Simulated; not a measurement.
# CoCuSe2 (NaFeO2 type): one cell under locks on the spin (series 3), part 4 of 4

Task: run CoCuSe2 (NaFeO2 type) at one cell with the spin set up in several ways. Cell and atoms stay fixed. This structure was made by substitution into a known type, so it needn't be the compound's stable form.

DFT LDA without U, plane waves, PAW. Earlier steps stand in the parts before.

**6. Total moment held at first, then free, 2.00 μB per cell**

input.yaml reads:

```yaml
crystal:
  lattice:
    - [1.86482414, 1.07665672, 6.77002324]
    - [-1.86482414, 1.07665672, 6.77002324]
    - [0.0, -2.15331344, 6.77002324]
  atoms:
    - { symbol: Cu, position: [0.5, 0.5, 0.5], spin: 0.5 }
    - { symbol: Co, position: [0.0, 0.0, 0.0], spin: 1.5 }
    - { symbol: Se, position: [0.2667, 0.2667, 0.2667] }
    - { symbol: Se, position: [0.7333, 0.7333, 0.7333] }
basis:
  ecutwfc: 420
  ecutrho_ratio: 4
kpoints:
  mp_grid: { grid: [6, 6, 6] }
hamiltonian:
  xc: lda
scf:
  occupations: { method: gaussian, width: 0.05 }
  lower_state_search: "off"
  max_iter: 150
output:
  forces: true
  stress: true
  eigenvalues: true
  populations: true
  hubbard: { sites: [{ site: 0, l: d }, { site: 1, l: d }] }
magnetization:
  spin_polarized: true
  initial_magnetization: 2.0
  spin_locking: { lock_magnetization: soft, n_iters: 12 }
```

The lock is temporary (n_iters 12) and is released on the way.

Command:

```console
$ dft run input.yaml --threads 2 --pin off --max-ram 3072MiB --backend cpu --events-out ev --progress --plain --runs-dir out
```

What it wrote:

```text
Warning: output.stress: scf.convergence.dr2_threshold = 1e-7 eV (the SCF's general default) is looser than the 4e-10 eV advised for a printed stress (1e-10 eV for each atom of the cell: 4). What an SCF threshold leaves in a stress goes as its square root, and in the free energy as the threshold itself, and one threshold admits the most on a small cell: of the crystals measured, under no hybrid functional and no lock of the moments, on runs that ended without the residual-converged pass, on stresses that held no estimate of that error, the worst erred by over 100 MPa in a component at 1e-7 eV an atom and by under 5 at 1e-10. Set scf.convergence.dr2_threshold to 4e-10 eV or tighter. The threshold is an SCF's pass mark: one that does not reach it within its budget of iterations ends unconverged, or closes short of it on a stop that the run arms, and scf.convergence.dr2_threshold's page says what that costs each kind of run
Warning: RAYON_NUM_THREADS=2 ignored (pool sized by the plan → 2); use --threads N
basis.fft_grid_basis auto: the FFT boxes are laid along the combinations [[1, 0, -1], [0, 1, -1], [0, 0, 1]] of the cell's own vectors, 3.730, 3.730 and 7.104 Å long. The dense box has 25×25×48 points. Along the cell's own vectors, as sized, it would have 48×48×48, 3.69 times as many. Of the 12 symmetry operations that the crystal satisfies within crystal.symmetry.tolerance (time reversal apart; of a slab, those that keep its plane) the dense box along the cell's own vectors carries 12, and the one as laid loses 8 of those. basis.fft_grid_basis: typed keeps the cell's own vectors: state it where this run's energies or levels are differenced outside the engine with another run's, or held beside a run that keeps those vectors.
Engine: dft, aarch64-unknown-linux-gnu
Pseudopotentials: kind: paw
Pseudopotential: Cu, paw, valence charge 19, recommended cutoff 420 eV (normal), Cu.paw
Pseudopotential: Co, paw, valence charge 17, recommended cutoff 420 eV (normal), Co.paw
Pseudopotential: Se, paw, valence charge 16, recommended cutoff 420 eV (normal), Se.paw
Functional definition: SPW92
  exchange = slater_x
  correlation = pw_c
Crystal: 4 atoms, lattice volume = 81.556 Å³
Basis set: ecut = 420 eV, 1595 PW (Γ), FFT grids on a1−a3, a2−a3, a3
Bands: 42, of which v1, the nominal top of the filled ones, is band 34 counted from 1 (33 counted from 0)
Symmetry: 12 space group operations
Space group: R-3m (ITA 166), of the structure as read, at distance tolerance 4.3e-5 Å
Magnetic group: BNS 166.97 (UNI 1327), of the structure as read, at distance tolerance 4.3e-5 Å
k-points: 32 of 216
Non-local potential: Cu, projectors of the file, l = 0: 3, l = 1: 2, l = 2: 3, l = 3: 1
Non-local potential: Co, projectors of the file, l = 0: 3, l = 1: 2, l = 2: 3, l = 3: 1
Non-local potential: Se, projectors of the file, l = 0: 2, l = 1: 2, l = 2: 3, l = 3: 1
PAW form: soft (Blöchl's): semilocal exchange-correlation on the pseudo side does not see the compensation charge
PAW frozen core: Cu, regenerated for the run's functional, and the local potential with it (the file was generated under x = pbe(κ = 0.804, μ = 0.2195149727645171), c = pbe(β = 0.06672455060314922))
PAW frozen core: Co, regenerated for the run's functional, and the local potential with it (the file was generated under x = pbe(κ = 0.804, μ = 0.2195149727645171), c = pbe(β = 0.06672455060314922))
PAW frozen core: Se, regenerated for the run's functional, and the local potential with it (the file was generated under x = pbe(κ = 0.804, μ = 0.2195149727645171), c = pbe(β = 0.06672455060314922))
PAW one-centre angular grid: Cu, 590 points (default); XC on 64 Gauss nodes
PAW one-centre angular grid: Co, 590 points (default); XC on 64 Gauss nodes
PAW one-centre angular grid: Se, 590 points (default); XC on 64 Gauss nodes
Initial density: superposition of atomic densities (chi_scale 0.1, normalization cell)
Starting moments: Σ|m| = 2 μB on 2 of 4 sites
Initial wavefunctions: pseudopotential atomic-orbital guess
Functional: x = slater, c = lda
SCF iter   1: F=—  HF=-22390.240563 eV  |F-HF|=—  |Δ(HF+E_count)|=         —  Δρ=3.34e-1 (↑1.38e-1 ↓3.34e-1)  dr2=2.17e2  dr2_m=7.41e0  M=2.000 μB ∫|m|=2.051 μB  β_m=0.30  ethr=3.10e-3  ⟨swp⟩=5.9  Hψ=9543  notcnv=0  defer=3
preconditioner: auto → Kerker (q_TF=auto, 2.647 Å⁻¹)  [metal: Δε(μ)=0.005 eV  Ē_g=8.629 eV  σ=0.050 eV  W_gap=0.06  n_scr=28 (ndim 8)  ℏωp=23.3 eV  f_vac=0.030  D(μ)=11.93/eV (n_scr^D=166)]
spin=Collinear: Kerker preconditioning applied to the charge; magnetization (m = ρ↑ − ρ↓) channel mixes plain (no charge-response kernel on spin).
SCF iter   2: F=—  HF=-22397.943120 eV  |F-HF|=—  |Δ(HF+E_count)|=    7.70e0  Δρ=2.72e-1 (↑1.62e-1 ↓2.72e-1)  dr2=1.12e2  dr2_m=2.89e0  M=2.000 μB ∫|m|=2.038 μB  β_m=0.24  ethr=3.10e-3  ⟨swp⟩=4.0  Hψ=8133  notcnv=0  defer=118
SCF iter   3: F=—  HF=-22385.478942 eV  |F-HF|=—  |Δ(HF+E_count)|=    1.25e1  Δρ=1.06e-1 (↑3.13e-2 ↓1.06e-1)  dr2=7.64e0  dr2_m=1.26e0  M=2.000 μB ∫|m|=2.016 μB  β_m=0.23  ethr=3.10e-3  ⟨swp⟩=3.3  Hψ=6937  notcnv=0  defer=146
SCF iter   4: F=—  HF=-22384.034974 eV  |F-HF|=—  |Δ(HF+E_count)|=    1.44e0  Δρ=8.12e-2 (↑1.55e-2 ↓8.12e-2)  dr2=3.52e0  dr2_m=9.77e-1  M=2.000 μB ∫|m|=2.013 μB  β_m=0.61  ethr=3.10e-3  ⟨swp⟩=2.0  Hψ=4469  notcnv=0  defer=173
SCF iter   5: F=—  HF=-22383.583623 eV  |F-HF|=—  |Δ(HF+E_count)|=   4.51e-1  Δρ=2.75e-2 (↑1.10e-2 ↓2.75e-2)  dr2=6.98e-1  dr2_m=1.36e-1  M=2.000 μB ∫|m|=2.017 μB  β_m=0.68  ethr=3.10e-3  ⟨swp⟩=2.0  Hψ=4254  notcnv=0  defer=165
SCF iter   6: F=—  HF=-22383.517723 eV  |F-HF|=—  |Δ(HF+E_count)|=   6.59e-2  Δρ=2.01e-2 (↑4.43e-3 ↓2.01e-2)  dr2=3.52e-1  dr2_m=5.54e-2  M=2.000 μB ∫|m|=2.016 μB  β_m=0.79  ethr=1.03e-3  ⟨swp⟩=2.0  Hψ=3810  notcnv=0  defer=167
SCF iter   7: F=—  HF=-22383.509497 eV  |F-HF|=—  |Δ(HF+E_count)|=   8.23e-3  Δρ=7.69e-3 (↑5.14e-3 ↓7.69e-3)  dr2=1.01e-1  dr2_m=1.85e-3  M=2.000 μB ∫|m|=2.020 μB  β_m=0.90  ethr=5.18e-4  ⟨swp⟩=2.1  Hψ=3324  notcnv=0  defer=164
SCF iter   8: F=—  HF=-22383.504611 eV  |F-HF|=—  |Δ(HF+E_count)|=   4.89e-3  Δρ=8.98e-3 (↑2.04e-3 ↓8.98e-3)  dr2=9.40e-2  dr2_m=9.28e-3  M=2.000 μB ∫|m|=2.023 μB  β_m=0.95  ethr=1.48e-4  ⟨swp⟩=2.0  Hψ=3300  notcnv=0  defer=164
SCF iter   9: F=—  HF=-22383.500275 eV  |F-HF|=—  |Δ(HF+E_count)|=   4.34e-3  Δρ=4.48e-3 (↑8.28e-4 ↓4.48e-3)  dr2=2.36e-2  dr2_m=2.63e-3  M=2.000 μB ∫|m|=2.023 μB  β_m=0.77  ethr=1.38e-4  ⟨swp⟩=1.8  Hψ=2659  notcnv=0  defer=164
SCF iter  10: F=—  HF=-22383.498236 eV  |F-HF|=—  |Δ(HF+E_count)|=   2.04e-3  Δρ=7.24e-4 (↑3.32e-4 ↓7.24e-4)  dr2=1.17e-3  dr2_m=1.43e-4  M=2.000 μB ∫|m|=2.019 μB  β_m=0.76  ethr=3.47e-5  ⟨swp⟩=1.9  Hψ=2790  notcnv=0  defer=164
[... 7 lines left out ...]
magnetisation lock released at iteration 16: constraint 0 (total_moment) let go, since its count of iterations ended; one Fermi level fills both spin channels from this iteration on; total moment +2.000 μB on the last held iteration's output density and +2.000 μB on this iteration's input density, against a target of +2.000 μB; at the last held iteration this SCF's convergence gates had not closed, dr2 furthest over its threshold, at 8.3e-7 eV against 1.0e-7 eV (among their readings dr2 stood at 8.3e-7 eV, dr2_m at 2.9e-8 eV, against a threshold of 1.0e-7 eV): the hold had not settled, and a moment that is lost after this release does not show that the target's state does not exist
[... 14 lines left out ...]
SCF iter  31: F=—  HF=-22383.686443 eV  |F-HF|=—  |Δ(HF+E_count)|=   1.04e-6  Δρ=3.24e-5 (↑3.24e-5 ↓2.84e-5)  dr2=2.79e-6  dr2_m=7.49e-8  M=-0.001 μB ∫|m|=0.002 μB  β_m=0.85  ethr=7.89e-9  ⟨swp⟩=2.0  Hψ=4662  notcnv=0  defer=169
SCF iter  32: F=—  HF=-22383.686443 eV  |F-HF|=—  |Δ(HF+E_count)|=   1.59e-7  Δρ=5.56e-5 (↑5.56e-5 ↓4.72e-5)  dr2=8.69e-6  dr2_m=2.74e-8  M=-0.002 μB ∫|m|=0.002 μB  β_m=0.92  ethr=4.10e-9  ⟨swp⟩=1.5  Hψ=2623  notcnv=0  defer=169  recentre
SCF iter  33: F=—  HF=-22383.686442 eV  |F-HF|=—  |Δ(HF+E_count)|=   3.94e-7  Δρ=1.45e-5 (↑1.45e-5 ↓1.04e-5)  dr2=3.43e-7  dr2_m=2.46e-8  M=-0.001 μB ∫|m|=0.002 μB  β_m=0.85  ethr=4.10e-9  ⟨swp⟩=1.8  Hψ=2621  notcnv=0  defer=169
iter 34 did not close the SCF: its close was put off for a magnetic moment that had not settled (scf_convergence_deferred on its scf_iter line)
SCF iter  34: F=-22383.686442 eV  HF=-22383.686442 eV  |F-HF|=1.06e-7  |Δ(HF+E_count)|=   8.74e-9  Δρ=7.80e-6 (↑5.55e-6 ↓7.80e-6)  dr2=8.27e-8  dr2_m=6.98e-9  M=-0.001 μB ∫|m|=0.001 μB  β_m=0.71  ethr=1.47e-10  ⟨swp⟩=9.2  Hψ=12148  notcnv=0
iter 35 did not close the SCF: its close was put off for a magnetic moment that had not settled (scf_convergence_deferred on its scf_iter line)
SCF iter  35: F=-22383.686442 eV  HF=-22383.686442 eV  |F-HF|=2.21e-8  |Δ(HF+E_count)|=   9.03e-9  Δρ=4.77e-6 (↑1.74e-6 ↓4.77e-6)  dr2=2.59e-8  dr2_m=2.00e-9  M=-0.000 μB ∫|m|=0.000 μB  β_m=0.78  ethr=1.22e-10  ⟨swp⟩=1.9  Hψ=8356  notcnv=0
iter 36 did not close the SCF: its close was put off for a magnetic moment that had not settled (scf_convergence_deferred on its scf_iter line)
SCF iter  36: F=-22383.686442 eV  HF=-22383.686442 eV  |F-HF|=8.65e-9  |Δ(HF+E_count)|=   1.13e-9  Δρ=2.31e-6 (↑2.31e-6 ↓1.70e-6)  dr2=9.68e-9  dr2_m=1.51e-10  M=-0.000 μB ∫|m|=0.000 μB  β_m=0.72  ethr=3.81e-11  ⟨swp⟩=2.0  Hψ=7790  notcnv=0
SCF iter  37: F=-22383.686442 eV  HF=-22383.686442 eV  |F-HF|=4.09e-9  |Δ(HF+E_count)|=  5.82e-10  Δρ=1.25e-6 (↑1.25e-6 ↓1.14e-6)  dr2=4.72e-9  dr2_m=2.15e-11  M=0.000 μB ∫|m|=0.000 μB  ethr=1.42e-11  ⟨swp⟩=1.3  Hψ=5843  notcnv=0
WARN: the starting moments were not kept: the SCF closed with an absolute magnetisation of 8.6e-6 μB, where they sum to 2 μB in size (2 sites). That is at most 0.1 of that sum. Measured as dr2_m measures the in/out step, that magnetisation stands 5.4e-11 eV from none, at or under the dr2_threshold of 1.0e-7 eV: it is no larger than a step whose dr2_m would equal this threshold. The system may hold no moment; this SCF shows only that its start led to no more than that. This run's magnetisation lock (magnetization.spin_locking) is set to have let go 3 iterations behind its n_iters, or sooner where its dr2_threshold is set and met; what is reported is the state after the release (see magnetization.spin_locking.decay_iters).
SCF 1 converged in 37 iterations: F = -22383.686442 eV  dr2 = 4.72e-9
SCF converged after 37 iterations
Magnetization: 0.0000 μB (34.0000 up, 34.0000 down)
Absolute magnetization: 0.0000 μB (∫|ρ↑−ρ↓|, with the PAW one-centre terms)
Spin contamination: 0.0000 ħ² per cell (⟨S²⟩ above its minimum at these occupations)
Per-site moments (μB) at R_I (Å): [(3.772923852129854e-7, 1.221201950758157), (4.663727784994001e-6, 1.049101485584857), (9.352127791277402e-7, 1.0491014855848575), (9.352127794563378e-7, 1.049101485584857)]
--- Magnetisation constraints (ε_frz = 1.0e-4 eV) ---
  site  kind          target   achieved (μB)  |Δ|max (μB)  g (eV/μB)  λ_eff  esc  ok  flags
  cell  total_moment  +2.0000  +0.0000        2.00e0       -0.00e0    0.000  0    —   released
Free energy (F): -22383.686442 eV
Harris-Foulkes:  -22383.686442 eV  (|F-HF|=4.09e-9)
Internal energy: -22383.681204 eV  (E = F + TS)
E sigma→0 (E₀):  -22383.683823 eV
Entropy (-TS):   -0.005238 eV (-1.310 meV/atom)
Fermi energy:    8.888869 eV
--- Per-component energies (eV) ---
  E_band       = -1622.094763
  E_kinetic    = 981.255933
  E_local      = -13455.752529  (includes V_loc(G=0)·N_el)
  E_nonlocal   = -301.396229
  E_hartree    = 6103.068921
  E_xc         = -444.566517
  E_vxc        = -505.009458  (∫ρ·V_xc dr)
  E_paw        = -6717.709939  (= ΣΔE_a)
  E_vpaw       = -547.326498  (= ΣTr[D̂ρ^β])
  E_aug_tail   = -0.000960  (compensation charges beyond the density's cutoff)
  E_ewald      = -8553.882519
  E_core_change = 5.302635  (= ΣΔE_core)
  E_smearing   = -0.005238  (= −TS)
  E_closure    = 0.000000  (closes the sum)
  Σ components = -22383.686442   (vs F -22383.686442, Δ=0.00e0)
--- Forces (eV/Å), atoms counted from 1 ---
  atom   1  Cu     0.00000000     0.00000000     0.00000000
  atom   2  Co    -0.00000000    -0.00000000     0.00000000
  atom   3  Se     0.00000000    -0.00000000     0.50528106
  atom   4  Se    -0.00000000     0.00000000    -0.50528106
  max |Σ_I F_I| component: 2.22e-16 eV/Å
--- Stress (GPa, compression-positive) ---
      -18.390384       0.000000      -0.000000
        0.000000     -18.390384      -0.000000
       -0.000000       0.000000     -18.415190
  P = ⅓ Tr σ = -18.3987 GPa (-183.987 kbar)
--- Band table (eV; the first three rows and the last of 64) ---
  k-point 0 ↑: bands = ["-101.6144", "-84.6727", "-59.4968", "-59.4521", "-59.4521", "-48.3838", "-48.3838", "-48.3768", "-39.0201", "-39.0200", "-39.0194", "-39.0194", "-39.0184", "-39.0184", "-39.0101", "-39.0101", "-39.0098", "-39.0098", "-4.9974", "-3.7586", "3.3199", "6.0385", "6.0385", "7.1402", "7.2886", "7.2886", "7.3265", "7.3265", "7.9270", "8.0588", "8.0588", "8.2502", "8.6567", "8.6567", "10.0877", "10.6137", "10.6137", "13.4457", "15.7906", "15.7906", "16.0919", "18.3152"]
  k-point 1 ↑: bands = ["-101.6144", "-84.6727", "-59.4968", "-59.4522", "-59.4522", "-48.3843", "-48.3839", "-48.3767", "-39.0200", "-39.0199", "-39.0194", "-39.0193", "-39.0186", "-39.0185", "-39.0101", "-39.0099", "-39.0098", "-39.0096", "-4.7651", "-3.6670", "3.6825", "5.5557", "6.0787", "6.5014", "7.0444", "7.1622", "7.1929", "7.3492", "7.4312", "7.7765", "8.1970", "8.3029", "8.5787", "8.8306", "9.3601", "10.3209", "11.4076", "14.1355", "15.3162", "16.5581", "16.5901", "16.9265"]
  k-point 2 ↑: bands = ["-101.6144", "-84.6727", "-59.4968", "-59.4525", "-59.4522", "-48.3852", "-48.3842", "-48.3766", "-39.0199", "-39.0199", "-39.0194", "-39.0193", "-39.0187", "-39.0185", "-39.0100", "-39.0098", "-39.0095", "-39.0093", "-4.1916", "-3.5078", "4.2717", "4.8140", "4.9551", "6.1721", "6.5743", "6.7217", "7.1983", "7.4616", "7.4853", "7.7399", "7.9049", "8.1219", "8.5295", "8.6175", "9.2870", "10.0741", "11.9174", "13.1957", "14.1649", "15.5637", "17.1526", "17.2602"]
  k-point 31 ↓: bands = ["-101.6144", "-84.6727", "-59.4968", "-59.4522", "-59.4522", "-48.3838", "-48.3838", "-48.3768", "-39.0201", "-39.0200", "-39.0194", "-39.0194", "-39.0185", "-39.0185", "-39.0101", "-39.0101", "-39.0098", "-39.0098", "-4.8961", "-3.9323", "4.5636", "5.2653", "6.1427", "6.1427", "7.0153", "7.0153", "7.2779", "7.3361", "7.3361", "8.0406", "8.0406", "8.5239", "8.9597", "8.9597", "10.4437", "10.4437", "12.4740", "13.3940", "14.1241", "16.6777", "16.6777", "17.5930"]
--- Löwdin populations: 4 sites ---
  site symbol       q [e]    m [muB]
     0     Cu     18.5471     0.0000
     1     Co     16.4781     0.0000
     2     Se     16.3629     0.0000
     3     Se     16.3629     0.0000
  spilling = 0.003662 (of n_electrons = 68.000000)
--- Occupation matrices: 2 shells (Löwdin-built; ε = 2.00e-2, provisional) ---
  Cu0 d_3D: site group D3d (-3m)
  Cu0 d_3D up     Tr n = 4.9201  λ = 0.968 0.968 0.993 0.996 0.996  [2× xz 0.38 Eg(1.00) | 3× z2 0.33 Eg(0.67)]
  Cu0 d_3D dn     Tr n = 4.9201  λ = 0.968 0.968 0.993 0.996 0.996  [2× xz 0.38 Eg(1.00) | 3× z2 0.33 Eg(0.67)]
  Co1 d_3D: site group D3d (-3m)
  Co1 d_3D up     Tr n = 3.9499  λ = 0.574 0.574 0.929 0.929 0.943  [2× xz 0.34 (Eg 1.00) Eg(1.00) | 3× z2 0.33 (T2g 1.00) Eg(0.67)]
  Co1 d_3D dn     Tr n = 3.9499  λ = 0.574 0.574 0.929 0.929 0.943  [2× xz 0.34 (Eg 1.00) Eg(1.00) | 3× z2 0.33 (T2g 1.00) Eg(0.67)]
  Tr n, λ and their labels are of the run-group-symmetrised matrices; stabiliser: 24 of 24 elements of G0×{1,Θ} (closed), max defect 4.2e-6 at τ = 4.2e-3
```

It took 39 s on 2 threads of Arm Neoverse N1, shared host; peak memory 0.47 GiB.

It ends with no gap, pressure -18.4 GPa, no moment over 0.05 μB in any sphere, largest force component 0.51 eV/Å, 12 symmetry operations imposed.

The shells' filling, with natural orbitals sorted by occupation:

```
         shell  channel  electrons  over 0.8  0.2 to 0.8  under 0.2
Cu 3d (atom 1)       up       4.92         5           0          0
Cu 3d (atom 1)     down       4.92         5           0          0
Co 3d (atom 2)       up       3.95         3           2          0
Co 3d (atom 2)     down       3.95         3           2          0
```

**7. The states in order of energy**

This closing draws on all 4 parts.

Energies count from the lowest free state and have the smearing extrapolated to zero; for held moments they are taken at the target, with the constraint's term.

| start | energy (meV/atom) | gap (eV) | pressure (GPa) | largest moment (μB) | SCF cycles | time |
| --- | --- | --- | --- | --- | --- | --- |
| total moment held at first, then free, 2.00 μB per cell | 0.0 | metal | -18.4 | 0.00 | 37 | 39 s |
| antiferromagnetic directions held [held] | 0.0 | metal | -18.4 | 0.00 | 33 | 39 s |
| ferromagnetic start, free, symmetry kept, no search (earlier series) | 0.0 | metal | -18.4 | 0.00 | 29 | 33 s |
| ferrimagnetic site moments held at first, then free | 0.0 | metal | -18.4 | 0.00 | 35 | 36 s |
| total moment locked, 4.40 μB per cell [held] | 373.7 | metal | -10.0 | 2.46 | 18 | 23 s |
| site moments held (series factor 1.05; the input gives the size) [held] | 873.8 | metal | -9.0 | 3.14 | 68 | 60 s |

The 3 free runs end within about 1 meV/atom of each other. Only the magnetic starts listed were tried; the real order may differ or need a larger cell, so the ranking holds for this cell alone. The lock of «antiferromagnetic directions held» costs nothing: that run ends at the energy of the lowest free state, with its moments gone, so the lock held nothing. The lowest state found need not be the ground state, and the geometry wasn't relaxed for any of them.
